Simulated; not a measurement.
# YHg: the cost of one run

Program: an electronic-structure code. Level of theory: DFT, scalar-relativistic, functionals as named in each step. These are calculated values, not measurements.

1 further run of the same task is left out (it didn't finish). Runs told in other sessions of the task aren't counted.

### Step 1. The system as given

It takes space group Pm-3m (No. 221, cubic). The conventional cell has a = 3.682 Å, b = 3.682 Å, c = 3.682 Å, α = 90.00°, β = 90.00°, γ = 90.00°. Y (site symmetry m-3m) has 8 Hg at 3.19 Å in its first shell of neighbours. Hg (site symmetry m-3m) has 8 Y at 3.19 Å in its first shell of neighbours.

As a file:

```
CELL_PARAMETERS angstrom
3.68200 0.00000 0.00000
0.00000 3.68200 0.00000
0.00000 0.00000 3.68200
ATOMIC_POSITIONS crystal
Y 0.50000 0.50000 0.50000
Hg 0.00000 0.00000 0.00000
```

Atoms are numbered in the order of the input: Y1, Hg2.

### Step 2. LDA, LAPW

input.yaml

```yaml
crystal:
  lattice:
    - [3.682, 0.0, 0.0]
    - [0.0, 3.682, 0.0]
    - [0.0, 0.0, 3.682]
  atoms:
    - { symbol: "Y", position: [0.5, 0.5, 0.5] }
    - { symbol: Hg, position: [0.0, 0.0, 0.0] }
kpoints:
  mp_grid: { grid: [11, 11, 11] }
  band_path:
    path:
      - [0.0, 0.0, 0.0]
      - [0.0, 0.5, 0.0]
      - [0.5, 0.5, 0.0]
      - [0.0, 0.0, 0.0]
      - [0.5, 0.5, 0.5]
      - [0.0, 0.5, 0.0]
      - [0.5, 0.5, 0.5]
      - [0.5, 0.5, 0.0]
    npoints: 5
scf:
  occupations: { method: fermi_dirac, width: 0.08 }
hamiltonian:
  xc: lda
  pseudopotentials: { kind: all_electron, lapw: { basis_error: 0.00025 } }
output:
  forces: true
  stress: true
  eigenvalues: true
```

On the command line:

```bash
dft run input.yaml --threads 1 --pin off --max-ram 2048MiB --backend cpu --events-out ev --progress --plain --runs-dir out
```

**Question.** How long does this run take on 1 thread of Arm Neoverse V1, shared host, and how much memory does it need?

About 28 s, with a peak of 0.41 GiB.
